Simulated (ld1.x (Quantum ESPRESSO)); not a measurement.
# A TM potential for thorium, from input to tests

Do these settings give a usable potential? It is generated, then checked for transferability, scattering, ghosts and hardness.

The numbers are computed with ld1.x (Quantum ESPRESSO) 7.5 (PBE, scalar-relativistic, spin-unpolarised reference atom).

## Step 1: Settings

The settings as typed:

```
element                 : thorium (Th, Z = 90)
type                    : norm-conserving Troullier–Martins (Kleinman–Bylander form)
frozen core             : [Rn]
valence charge          : 4
reference configuration : 5f0 6d2 7s1.5 7p0.5
partial waves           : 7s (bound): rc 3.70 bohr; 7p (bound): rc 4.20 bohr; 6d (bound): rc 4.20 bohr; 5f (bound, empty): rc 0.45 bohr
local potential         : all-electron potential smoothed inside 0.80 bohr (lloc = -1)
core correction         : not asked for
```

An earlier all-electron run gives the scale for the radii.

All-electron outer shells of the reference configuration (PBE, scalar-relativistic, ld1.x):

```tsv
shell	level (eV)	outermost node (bohr)	outermost maximum (bohr)
6s	-46.57	0.81	1.42
6p	-24.00	0.93	1.67
7s	-4.83	1.82	3.49
5f	-4.47	0.46	1.15
6d	-3.62	1.12	2.40
7p	-1.57	2.27	4.83
```

## Step 2: The generation run

Contents of Th.in:

```
 &input
   title='Th', zed=90., rel=1, dft='PBE', iswitch=3,
   config='[Rn] 5f0 6d2 7s1.5 7p0.5',
   nld=4, rlderiv=4.55, eminld=-2.0, emaxld=5.0, deld=0.02
 /
 &inputp
   pseudotype=2, tm=.true., lloc=-1, rcloc=0.80,
   nlcc=.false.,
   file_pseudopw='Th.UPF', file_wfcaegen='ae.wfc', file_wfcncgen='nc.wfc', file_beta='beta', file_chi='chi'
 /
4
7S  1  0   1.50   0.00  3.70  3.70  0.0
7P  2  1   0.50   0.00  4.20  4.20  0.0
6D  3  2   2.00   0.00  4.20  4.20  0.0
5F  4  3   0.00   0.00  0.45  0.45  0.0
 &test
   configts(1)='5f0 6d2 7s1.5 7p0.5'
 /
```

On the command line:

```console
$ ld1.x < Th.in > Th.out
```

What the program wrote to Th.out (without the banner and most projector matrices):

```text
     Program LD1 v.7.5
     --------------------------- All-electron run ----------------------------

     Th
     scalar relativistic calculation

     atomic number is 90.00
     dft =PBE   lsd =0 sic =0 latt =0  beta=0.20 tr2=1.0E-14
     Exchange-correlation= PBE
                           (   1   4   3   4   0   0   0)
     mesh =1289 r(mesh) =  99.50325 a.u. xmin = -7.00 dx = 0.01250
     1 Ry =  13.60569312 eV, c = 137.03599908

     n l     nl                  e(Ry)          e(Ha)          e(eV)
     1 0     1S 1( 2.00)     -8089.5937     -4044.7969   -110064.5297
     2 0     2S 1( 2.00)     -1500.1054      -750.0527    -20409.9738
     2 1     2P 1( 6.00)     -1254.6742      -627.3371    -17070.7123
     3 0     3S 1( 2.00)      -376.0123      -188.0062     -5115.9086
     3 1     3P 1( 6.00)      -307.5234      -153.7617     -4184.0687
     4 0     4S 1( 2.00)       -94.5809       -47.2905     -1286.8394
     4 1     4P 1( 6.00)       -72.2001       -36.1001      -982.3326
     3 2     3D 1(10.00)      -246.2768      -123.1384     -3350.7671
     5 0     5S 1( 2.00)       -20.8701       -10.4350      -283.9518
     5 1     5P 1( 6.00)       -14.0566        -7.0283      -191.2500
     4 2     4D 1(10.00)       -49.0481       -24.5240      -667.3328
     6 0     6S 1( 2.00)        -3.4226        -1.7113       -46.5675
     5 2     5D 1(10.00)        -6.7308        -3.3654       -91.5774
     4 3     4F 1(14.00)       -24.2614       -12.1307      -330.0933
     6 1     6P 1( 6.00)        -1.7639        -0.8819       -23.9991
     5 3     5F 1( 0.00)        -0.3284        -0.1642        -4.4682
     6 2     6D 1( 2.00)        -0.2657        -0.1329        -3.6156
     7 0     7S 1( 1.50)        -0.3550        -0.1775        -4.8299
     7 1     7P 1( 0.50)        -0.1154        -0.0577        -1.5703

     final scf error:  8.0E-15 reached in  25 iterations

     Etot =  -52895.115405 Ry,  -26447.557702 Ha, -719674.707901 eV

     Ekin =   61732.139166 Ry,   30866.069583 Ha,  839908.541317 eV
     Encl = -133464.107269 Ry,  -66732.053634 Ha,-1815871.686436 eV
     Eh   =   19743.682917 Ry,    9871.841459 Ha,  268626.490893 eV
     Exc  =    -906.830219 Ry,    -453.415110 Ha,  -12338.053676 eV

     normalization and overlap integrals

     s(1S/1S) =  1.000000  <r> =   0.0141  <r2> =    0.0003  r(max) =   0.0084
     s(2S/2S) =  1.000000  <r> =   0.0592  <r2> =    0.0042  r(max) =   0.0498
     s(2P/2P) =  1.000000  <r> =   0.0549  <r2> =    0.0037  r(max) =   0.0423
     s(3S/3S) =  1.000000  <r> =   0.1527  <r2> =    0.0267  r(max) =   0.1405
     s(3P/3P) =  1.000000  <r> =   0.1565  <r2> =    0.0284  r(max) =   0.1441
     s(4S/4S) =  1.000000  <r> =   0.3316  <r2> =    0.1240  r(max) =   0.3167
     s(4P/4P) =  1.000000  <r> =   0.3565  <r2> =    0.1442  r(max) =   0.3371
     s(3D/3D) =  1.000000  <r> =   0.1422  <r2> =    0.0236  r(max) =   0.1165
     s(5S/5S) =  1.000000  <r> =   0.6972  <r2> =    0.5430  r(max) =   0.6621
     s(5P/5P) =  1.000000  <r> =   0.7848  <r2> =    0.6909  r(max) =   0.7318
     s(4D/4D) =  1.000000  <r> =   0.3707  <r2> =    0.1581  r(max) =   0.3371
     s(6S/6S) =  1.000000  <r> =   1.5339  <r2> =    2.6256  r(max) =   1.4193
     s(5D/5D) =  1.000000  <r> =   0.9286  <r2> =    0.9792  r(max) =   0.8292
     s(4F/4F) =  1.000000  <r> =   0.3702  <r2> =    0.1610  r(max) =   0.2975
     s(6P/6P) =  1.000000  <r> =   1.8751  <r2> =    3.9504  r(max) =   1.6698
     s(5F/5F) =  1.000000  <r> =   1.5927  <r2> =    3.1715  r(max) =   1.1476
     s(6D/6D) =  1.000000  <r> =   3.0948  <r2> =   11.2818  r(max) =   2.3993
     s(7S/7S) =  1.000000  <r> =   4.0235  <r2> =   18.2504  r(max) =   3.4910
     s(7P/7P) =  1.000000  <r> =   5.8641  <r2> =   39.3913  r(max) =   4.8317

     ------------------------ End of All-electron run ------------------------

     --------------------- Generating NC pseudopotential ---------------------

      Generating local potential from pseudized AE potential:
      Matching radius rcloc =   0.8000

      Local pseudo, rcloc= 0.799 Estimated cut-off energy=    38.38 Ry

      Wfc   7S  rcut= 3.670  Using Troullier-Martins method

      Wfc   7P  rcut= 4.159  Using Troullier-Martins method

      Wfc   6D  rcut= 4.159  Using Troullier-Martins method

      Wfc   5F  rcut= 0.449  Using Troullier-Martins method

     ------------------- End of pseudopotential generation -------------------

     [... the all-electron block is printed once more ...]


     Computing logarithmic derivative in   4.56747

       Warning: n=4, l=3 expected 0 nodes, found 5
       Setting wfc to zero for this iteration
       (This warning will only be printed once per wavefunction)

     Computing logarithmic derivative in   4.56747
     Computing the partial wave expansion
     R is outside the sphere for l=    0 j= 0.00
     R is outside the sphere for l=    1 j= 0.00
     R is outside the sphere for l=    2 j= 0.00
     R is outside the sphere for l=    3 j= 0.00

     ---------------------- Testing the pseudopotential ----------------------

     Th
     scalar relativistic calculation

     atomic number is 90.00   valence charge is  4.00
     dft =PBE   lsd =0 sic =0 latt =0  beta=0.20 tr2=1.0E-14
     mesh =1289 r(mesh) =  99.50325 xmin = -7.00 dx = 0.01250

     n l     nl             e AE (Ry)        e PS (Ry)    De AE-PS (Ry)
     4 3     5F   1( 0.00)       -0.32841       -0.32841        0.00000
     3 2     6D   1( 2.00)       -0.26574       -0.26574        0.00000
     1 0     7S   1( 1.50)       -0.35499       -0.35499        0.00000
     2 1     7P   1( 0.50)       -0.11542       -0.11542       -0.00000

     eps = 8.1E-15  iter = 14

     Etot =  -52895.115405 Ry,  -26447.557702 Ha, -719674.707901 eV
     Etotps =    -4.560329 Ry,      -2.280165 Ha,     -62.046443 eV

     Ekin =       2.926376 Ry,       1.463188 Ha,      39.815374 eV
     Encl =     -11.521175 Ry,      -5.760587 Ha,    -156.753567 eV
     Ehrt =       3.828003 Ry,       1.914001 Ha,      52.082629 eV
     Ecxc =      -1.331373 Ry,      -0.665686 Ha,     -18.114246 eV
     Epseu=       1.537839 Ry,       0.768920 Ha,      20.923367 eV

     ---------------------- End of pseudopotential test ----------------------
```

It took 4.9 s on 1 thread of Neoverse-V2, shared host. This counts the later configuration tests of the new file too.

All-electron and pseudo partial waves u(r) = r·R(r), from the program's wave files:

```
r (bohr)    7p AE   7p PS
   0.210  -0.0480  0.0015
   0.420   0.0181  0.0059
   0.630   0.1272  0.0131
   0.840   0.0415  0.0232
   1.050  -0.0911  0.0359
   1.260  -0.1802  0.0512
   1.470  -0.2085  0.0690
   1.680  -0.1870  0.0892
   1.890  -0.1328  0.1119
   2.100  -0.0613  0.1372
   2.310   0.0165  0.1652
   2.520   0.0933  0.1960
   2.730   0.1649  0.2296
   2.940   0.2292  0.2654
   3.150   0.2851  0.3025
   3.360   0.3327  0.3393
   3.570   0.3720  0.3737
   3.780   0.4034  0.4037
   3.990   0.4278  0.4278
   4.200   0.4455  0.4455
   4.410   0.4575  0.4575
   4.620   0.4642  0.4642
   4.830   0.4665  0.4665
   5.040   0.4650  0.4650
   5.250   0.4602  0.4602
   5.460   0.4529  0.4529
```

(Part 1 of 2 ends here.)
